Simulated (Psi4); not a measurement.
# TPSS/def2-SVP run of Si2H2OF2 (SMILES F[Si]1(F)O[SiH2]1), part 2 of 2

Psi4 1.11.

### Step 3. The triplet: energy and forces at UTPSS/def2-SVP

Contents of f2h2osi2.xyz:

```xyz
7
F2H2OSi2
F      0.424200    -1.612100     1.693800
Si     0.037900    -1.026000     0.280100
F     -0.194200    -2.288000    -0.639100
O      1.103500     0.077900    -0.322100
Si    -0.304800     1.058600    -0.232800
H     -0.202300     2.188800     0.720000
H     -0.802800     1.532800    -1.545500
```

Contents of job.py:

```python
import psi4

psi4.set_memory('2200 MB')
psi4.set_num_threads(1)
psi4.core.set_output_file('output.dat', False)

with open('f2h2osi2.xyz') as f:
    atoms = ''.join(f.readlines()[2:])
molecule = psi4.geometry('0 3\n' + atoms + 'symmetry c1')

options = {'reference': 'uks', 'puream': True, 'e_convergence': 1e-09, 'd_convergence': 1e-08, 'scf_type': 'pk', 'dft_radial_points': 99, 'dft_spherical_points': 590, 'maxiter': 100}
psi4.set_options(options)

energy_value, wavefunction = psi4.gradient("tpss/def2-SVP", molecule=molecule, return_wfn=True)
psi4.oeprop(wavefunction, "DIPOLE", "LOWDIN_CHARGES", "MAYER_INDICES")
print('gradient / Eh bohr^-1')
print(energy_value.np.round(6))
print(f'energy = {wavefunction.energy():.10f} Eh')
```

The run is started by

```bash
$ python job.py
```

output.dat:

```text
gradient() will perform analytic gradient computation.

   => Loading Basis Set <=

    Name: DEF2-SVP
    Role: ORBITAL
    Keyword: BASIS

         ---------------------------------------------------------
                                   SCF
                              UKS Reference
                        1 Threads,   2098 MiB Core
         ---------------------------------------------------------

  ==> Geometry <==

    Molecular point group: c1
    Full point group: C1

    Geometry (in Angstrom), charge = 0, multiplicity = 3:

       Center              X                  Y                   Z               Mass
    ------------   -----------------  -----------------  -----------------  -----------------
         F            0.303265145192    -1.003077551003     1.556457781707    18.998403162730
         SI          -0.083034854808    -0.416977551003     0.142757781707    27.976926534650
         F           -0.315134854808    -1.678977551003    -0.776442218293    18.998403162730
         O            0.982565145192     0.686922448997    -0.459442218293    15.994914619570
         SI          -0.425734854808     1.667622448997    -0.370142218293    27.976926534650
         H           -0.323234854808     2.797822448997     0.582657781707     1.007825032230
         H           -0.923734854808     2.141822448997    -1.682842218293     1.007825032230

  Running in c1 symmetry.

  Rotational constants: A =      0.19853  B =      0.08163  C =      0.06828 [cm^-1]
  Rotational constants: A =   5951.86790  B =   2447.33876  C =   2046.87966 [MHz]
  Nuclear repulsion =  309.676526440965517

  Charge       = 0
  Multiplicity = 3
  Electrons    = 56
  Nalpha       = 29
  Nbeta        = 27

  ==> Algorithm <==

  SCF Algorithm Type is PK.
  DIIS enabled.
  MOM disabled.
  Fractional occupation disabled.
  Guess Type is SAD.
  Energy threshold   = 1.00e-09
  Density threshold  = 1.00e-08
  Integral threshold = 1.00e-12

  ==> Primary Basis <==

  Basis Set: DEF2-SVP
    Blend: DEF2-SVP
    Number of shells: 40
    Number of basis functions: 88
    Number of Cartesian functions: 93
    Spherical Harmonics?: true
    Max angular momentum: 2

  ==> DFT Potential <==

   => LibXC <=

    Version 7.1.2

   => Composite Functional: TPSS <=

    TPSS Meta-GGA XC Functional

    Deriv               =              1
    GGA                 =           TRUE
    Meta                =           TRUE

    Exchange Hybrid     =          FALSE
    MP2 Hybrid          =          FALSE

   => Exchange Functionals <=

    1.0000   XC_MGGA_X_TPSS

   => Correlation Functionals <=

    1.0000   XC_MGGA_C_TPSS

   => LibXC Density Thresholds  <==

    XC_MGGA_C_TPSS:  1.00E-15
    XC_MGGA_X_TPSS:  1.00E-15

   => Molecular Quadrature <=

    Radial Scheme          =       TREUTLER
    Pruning Scheme         =           NONE
    Nuclear Scheme         =       TREUTLER

    Blocking Scheme        =         OCTREE
    BS radius alpha        =              1
    Pruning alpha          =              1
    Radial Points          =             99
    Spherical Points       =            590
    Total Points           =         388336
    Total Blocks           =           2787
    Max Points             =            256
    Max Functions          =             85
    Weights Tolerance      =       1.00E-15

  ==> Integral Setup <==

  Using in-core PK algorithm.
   Calculation information:
      Number of atoms:                   7
      Number of AO shells:              40
      Number of primitives:             82
      Number of atomic orbitals:        93
      Number of basis functions:        88

      Integral cutoff                 1.00e-12
      Number of threads:                 1

  Performing in-core PK
  Using 15338972 doubles for integral storage.
  We computed 279104 shell quartets total.
  Whereas there are 336610 unique shell quartets.

  ==> DiskJK: Disk-Based J/K Matrices <==

    J tasked:                  Yes
    K tasked:                   No
    wK tasked:                  No
    Memory [MiB]:              457
    Schwarz Cutoff:          1E-12

  Cached 50.0% of DFT collocation blocks in 0.887 [GiB].

  Minimum eigenvalue in the overlap matrix is 9.0875089756E-03.
  Reciprocal condition number of the overlap matrix is 2.0244729227E-03.
    Using symmetric orthogonalization.

  ==> Pre-Iterations <==

  SCF Guess: Superposition of Atomic Densities via on-the-fly atomic UHF (no occupation information).

   -------------------------
    Irrep   Nso     Nmo
   -------------------------
     A         88      88
   -------------------------
    Total      88      88
   -------------------------

  ==> Iterations <==

                        Total Energy        Delta E     RMS |[F,P]|

   @UKS iter SAD:  -854.62423863620950   -8.54624e+02   0.00000e+00
   @UKS iter   1:  -854.54095184254038    8.32868e-02   8.49006e-03 DIIS/ADIIS
   @UKS iter   2:  -853.37520096196226    1.16575e+00   1.98953e-02 DIIS/ADIIS
   @UKS iter   3:  -854.70016992635374   -1.32497e+00   4.08781e-03 DIIS/ADIIS
   @UKS iter   4:  -854.74265980262578   -4.24899e-02   2.03104e-03 DIIS/ADIIS
   @UKS iter   5:  -854.75330779222804   -1.06480e-02   4.95479e-04 DIIS/ADIIS
   @UKS iter   6:  -854.75426578929159   -9.57997e-04   1.22792e-04 DIIS/ADIIS
   @UKS iter   7:  -854.75432929001636   -6.35007e-05   2.61953e-05 DIIS
   @UKS iter   8:  -854.75433187812166   -2.58811e-06   6.45250e-06 DIIS
   @UKS iter   9:  -854.75433207678975   -1.98668e-07   2.47345e-06 DIIS
   @UKS iter  10:  -854.75433211782342   -4.10337e-08   4.55031e-07 DIIS
   @UKS iter  11:  -854.75433211906397   -1.24055e-09   2.56326e-07 DIIS
   @UKS iter  12:  -854.75433211922632   -1.62345e-10   1.44752e-07 DIIS
   @UKS iter  13:  -854.75433211929158   -6.52562e-11   2.01344e-08 DIIS
   @UKS iter  14:  -854.75433211929362   -2.04636e-12   4.11687e-09 DIIS
  Energy and wave function converged.

  ==> Post-Iterations <==

   Electrons on quadrature grid:
      Nalpha   =   28.9999962430 ; deviation = -3.757e-06
      Nbeta    =   26.9999963875 ; deviation = -3.613e-06
      Ntotal   =   55.9999926305 ; deviation = -7.370e-06

   @Spin Contamination Metric:   4.648358272E-03
   @S^2 Expected:                2.000000000E+00
   @S^2 Observed:                2.004648358E+00
   @S   Expected:                1.000000000E+00
   @S   Observed:                1.000000000E+00

    Orbital Energies [Eh]
    ---------------------

    Alpha Occupied:

       1A    -65.776463     2A    -65.712392     3A    -24.437635
       4A    -24.437613     5A    -18.972869     6A     -5.217285
       7A     -5.159730     8A     -3.597368     9A     -3.596303
[... 6 lines of this table left out ...]
      28A     -0.296073    29A     -0.108628

    Alpha Virtual:

      30A     -0.042918    31A     -0.029351    32A      0.024425
      33A      0.044644    34A      0.105573    35A      0.130008
      36A      0.152403    37A      0.228852    38A      0.253058
[... 16 lines of this table left out ...]
      87A      3.450639    88A      3.558069

    Beta Occupied:

       1A    -65.773905     2A    -65.709580     3A    -24.434869
       4A    -24.434847     5A    -18.964752     6A     -5.213960
       7A     -5.156540     8A     -3.594132     9A     -3.593547
[... 5 lines of this table left out ...]
      25A     -0.384314    26A     -0.366899    27A     -0.311947

    Beta Virtual:

      28A     -0.225121    29A     -0.042827    30A     -0.014976
      31A      0.007668    32A      0.047010    33A      0.059761
      34A      0.128677    35A      0.143020    36A      0.169087
[... 16 lines of this table left out ...]
      85A      3.130772    86A      3.259873    87A      3.458330
      88A      3.566535

    Final Occupation by Irrep:
              A
    DOCC [    27 ]
    SOCC [     2 ]
    NA   [    29 ]
    NB   [    27 ]

  @UKS Final Energy:  -854.75433211929362

   => Energetics <=

    Nuclear Repulsion Energy =            309.6765264409655174
    One-Electron Energy =               -1801.1784182437852451
    Two-Electron Energy =                 709.0745082845085108
    DFT Exchange-Correlation Energy =     -72.3269486009824618
    Empirical Dispersion Energy =           0.0000000000000000
    VV10 Nonlocal Energy =                  0.0000000000000000
    Total Energy =                       -854.7543321192936219

  UHF NO Occupations:
  HONO-2 :   27  A 1.9988703
  HONO-1 :   28  A 1.0000000
  HONO-0 :   29  A 1.0000000
  LUNO+0 :   30  A 0.0011297
  LUNO+1 :   31  A 0.0007237
  LUNO+2 :   32  A 0.0001974
  LUNO+3 :   33  A 0.0001303

Computation Completed

Properties will be evaluated at   0.000000,   0.000000,   0.000000 [a0]

Properties computed using the SCF density matrix

 Multipole Moments:

 ------------------------------------------------------------------------------------
     Multipole            Electronic (a.u.)      Nuclear  (a.u.)        Total (a.u.)
 ------------------------------------------------------------------------------------

 L = 1.  Multiply by 2.5417464519 to convert [e a0] to [Debye]
 Dipole X            :          1.0018497           -1.1641693           -0.1623196
 Dipole Y            :         -6.9184346            7.1914608            0.2730262
 Dipole Z            :          1.7384221           -1.7743852           -0.0359631
 Magnitude           :                                                    0.3196628

 ------------------------------------------------------------------------------------

	total time  =         37 seconds =       0.62 minutes

         ------------------------------------------------------------
                                   SCF GRAD
         ------------------------------------------------------------

  ==> Geometry <==

    Molecular point group: c1
    Full point group: C1

    Geometry (in Angstrom), charge = 0, multiplicity = 3:

       Center              X                  Y                   Z               Mass
    ------------   -----------------  -----------------  -----------------  -----------------
         F            0.303265145192    -1.003077551003     1.556457781707    18.998403162730
         SI          -0.083034854808    -0.416977551003     0.142757781707    27.976926534650
         F           -0.315134854808    -1.678977551003    -0.776442218293    18.998403162730
         O            0.982565145192     0.686922448997    -0.459442218293    15.994914619570
         SI          -0.425734854808     1.667622448997    -0.370142218293    27.976926534650
         H           -0.323234854808     2.797822448997     0.582657781707     1.007825032230
         H           -0.923734854808     2.141822448997    -1.682842218293     1.007825032230

  Nuclear repulsion =  309.676526440965517

  ==> Basis Set <==

  Basis Set: DEF2-SVP
    Blend: DEF2-SVP
    Number of shells: 40
    Number of basis functions: 88
    Number of Cartesian functions: 93
    Spherical Harmonics?: true
    Max angular momentum: 2

  ==> DirectJKGrad: Integral-Direct SCF Gradients <==

    Gradient:                    1
    J tasked:                  Yes
    K tasked:                   No
    wK tasked:                  No
    Integrals threads:           1
    Schwarz Cutoff:          1E-12

  ==> DFT Potential <==

   => LibXC <=

    Version 7.1.2

   => Composite Functional: TPSS <=

    TPSS Meta-GGA XC Functional

    Deriv               =              1
    GGA                 =           TRUE
    Meta                =           TRUE

    Exchange Hybrid     =          FALSE
    MP2 Hybrid          =          FALSE

   => Exchange Functionals <=

    1.0000   XC_MGGA_X_TPSS

   => Correlation Functionals <=

    1.0000   XC_MGGA_C_TPSS

   => LibXC Density Thresholds  <==

    XC_MGGA_C_TPSS:  1.00E-15
    XC_MGGA_X_TPSS:  1.00E-15

   => Molecular Quadrature <=

    Radial Scheme          =       TREUTLER
    Pruning Scheme         =           NONE
    Nuclear Scheme         =       TREUTLER

    Blocking Scheme        =         OCTREE
    BS radius alpha        =              1
    Pruning alpha          =              1
    Radial Points          =             99
    Spherical Points       =            590
    Total Points           =         388336
    Total Blocks           =           2787
    Max Points             =            256
    Max Functions          =             85
    Weights Tolerance      =       1.00E-15

  -Total Gradient:
     Atom            X                  Y                   Z
    ------   -----------------  -----------------  -----------------
       1       -0.018174845419     0.010898273903    -0.036735619950
       2        0.000044077629     0.084085385440    -0.024327882040
       3       -0.000548605017     0.030145602119     0.029775946920
       4        0.004765308334    -0.004836065999     0.000138936605
       5        0.030515098049    -0.125428201472     0.028275122100
       6       -0.009760202071     0.000877490553    -0.004105904919
       7       -0.006815145645     0.004123040295     0.007011671746

	total time  =          4 seconds =       0.07 minutes

Properties will be evaluated at   0.000000,   0.000000,   0.000000 [a0]
OEProp: No title given, name of density matrix used for the following properties is 'SCF alpha density'

 Multipole Moments:

 ------------------------------------------------------------------------------------
     Multipole            Electronic (a.u.)      Nuclear  (a.u.)        Total (a.u.)
 ------------------------------------------------------------------------------------

 L = 1.  Multiply by 2.5417464519 to convert [e a0] to [Debye]
 Dipole X            :          1.0018497           -1.1641693           -0.1623196
 Dipole Y            :         -6.9184346            7.1914608            0.2730262
 Dipole Z            :          1.7384221           -1.7743852           -0.0359631
 Magnitude           :                                                    0.3196628

 ------------------------------------------------------------------------------------
  Lowdin Charges: (a.u.)
   Center  Symbol    Alpha    Beta     Spin     Total
       1     F     4.59828  4.53694  0.06133 -0.13522
       2    SI     7.13001  6.48384  0.64617  0.38616
       3     F     4.59830  4.53696  0.06134 -0.13526
       4     O     4.23195  3.97783  0.25413 -0.20978
       5    SI     7.34466  6.41302  0.93163  0.24232
       6     H     0.54841  0.52571  0.02270 -0.07411
       7     H     0.54840  0.52571  0.02269 -0.07411

  Total alpha = 29.00000, Total beta = 27.00000, Total charge =  0.00000

  Mayer Bond Indices:

  Total Bond Index:
  Irrep: 1 Size: 7 x 7

                 1                   2                   3                   4                   5

    1     0.00000000000000     1.15475806453635     0.01499421309121     0.02715120279313     0.00358624417335
    2     1.15475806453635     0.00000000000000     1.15472304496097     1.10054410151262     0.38648142637210
    3     0.01499421309121     1.15472304496097     0.00000000000000     0.02715086418192     0.00358234500042
    4     0.02715120279313     1.10054410151262     0.02715086418192     0.00000000000000     0.97562829479057
    5     0.00358624417335     0.38648142637210     0.00358234500042     0.97562829479057     0.00000000000000
    6     0.00114522378362     0.00956637103191     0.00044336007619     0.02219662918246     0.92600806470461
    7     0.00044411754276     0.00956765370435     0.00114510752163     0.02220391478056     0.92600839840286

                 6                   7

    1     0.00114522378362     0.00044411754276
    2     0.00956637103191     0.00956765370435
    3     0.00044336007619     0.00114510752163
    4     0.02219662918246     0.02220391478056
    5     0.92600806470461     0.92600839840286
    6     0.00000000000000     0.01253825828677
    7     0.01253825828677     0.00000000000000

  Alpha Contribution:
  Irrep: 1 Size: 7 x 7

                 1                   2                   3                   4                   5

    1     0.00000000000000     0.53226893314689     0.00415389248093     0.00748511389627     0.00824088335664
    2     0.53226893314689     0.00000000000000     0.53223964774568     0.50339483720740     0.26448576372746
    3     0.00415389248093     0.53223964774568     0.00000000000000     0.00748490044202     0.00824352323373
    4     0.00748511389627     0.50339483720740     0.00748490044202     0.00000000000000     0.42945911944673
    5     0.00824088335664     0.26448576372746     0.00824352323373     0.42945911944673     0.00000000000000
    6     0.00051985251540     0.00742471440348     0.00048240279102     0.00831402759065     0.45975145799471
    7     0.00048309581309     0.00742541318978     0.00052002791374     0.00831795055864     0.45975328535273

                 6                   7

    1     0.00051985251540     0.00048309581309
    2     0.00742471440348     0.00742541318978
    3     0.00048240279102     0.00052002791374
    4     0.00831402759065     0.00831795055864
    5     0.45975145799471     0.45975328535273
    6     0.00000000000000     0.00448774449641
    7     0.00448774449641     0.00000000000000

  Beta Contribution:
  Irrep: 1 Size: 7 x 7

                 1                   2                   3                   4                   5

    1     0.00000000000000     0.62248913138945     0.01084032061028     0.01966608889687    -0.00465463918329
    2     0.62248913138945     0.00000000000000     0.62248339721530     0.59714926430521     0.12199566264464
    3     0.01084032061028     0.62248339721530     0.00000000000000     0.01966596373990    -0.00466117823331
    4     0.01966608889687     0.59714926430521     0.01966596373990     0.00000000000000     0.54616917534384
    5    -0.00465463918329     0.12199566264464    -0.00466117823331     0.54616917534384     0.00000000000000
    6     0.00062537126822     0.00214165662843    -0.00003904271483     0.01388260159182     0.46625660670990
    7    -0.00003897827033     0.00214224051457     0.00062507960789     0.01388596422191     0.46625511305013

                 6                   7

    1     0.00062537126822    -0.00003897827033
    2     0.00214165662843     0.00214224051457
    3    -0.00003904271483     0.00062507960789
    4     0.01388260159182     0.01388596422191
    5     0.46625660670990     0.46625511305013
    6     0.00000000000000     0.00805051379036
    7     0.00805051379036     0.00000000000000

  Atomic Valences:

 #  #
 Irrep: 1
      1:    1.202079065920412
      2:    3.815640662118293
      3:    1.202038934832331
      4:    2.174875007241261
      5:    3.221294773443908
      6:    0.971897907065559
      7:    0.971907450238925
```

Standard output:

```text
gradient / Eh bohr^-1
[[-1.81750e-02  1.08980e-02 -3.67360e-02]
 [ 4.40000e-05  8.40850e-02 -2.43280e-02]
 [-5.49000e-04  3.01460e-02  2.97760e-02]
 [ 4.76500e-03 -4.83600e-03  1.39000e-04]
 [ 3.05150e-02 -1.25428e-01  2.82750e-02]
 [-9.76000e-03  8.77000e-04 -4.10600e-03]
 [-6.81500e-03  4.12300e-03  7.01200e-03]]
energy = -854.7543321193 Eh
```

It took 42 s on 1 thread of Intel Xeon 6975P-C (Granite Rapids), shared host; peak memory 1.3 GiB.

### Step 4. Results

What follows sums up all 2 parts.

Level: TPSS/def2-SVP.

```
                                        quantity          value
                           singlet: total energy  -854.89707 Eh
                          singlet: dipole moment         2.03 D
                            singlet: HOMO energy       -6.49 eV
                            singlet: LUMO energy       -1.94 eV
                          singlet: HOMO–LUMO gap        4.55 eV
                           triplet: total energy  -854.75433 Eh
                          triplet: dipole moment         0.81 D
     triplet: HOMO energy (highest over α and β)       -2.96 eV
                                   triplet: ⟨S²⟩          2.005
               triplet: largest force on an atom     6.795 eV/Å
vertical energy of the triplet above the singlet       3.884 eV
```

What this shows: At this shape the triplet lies 3.88 eV (375 kJ/mol) above the singlet.
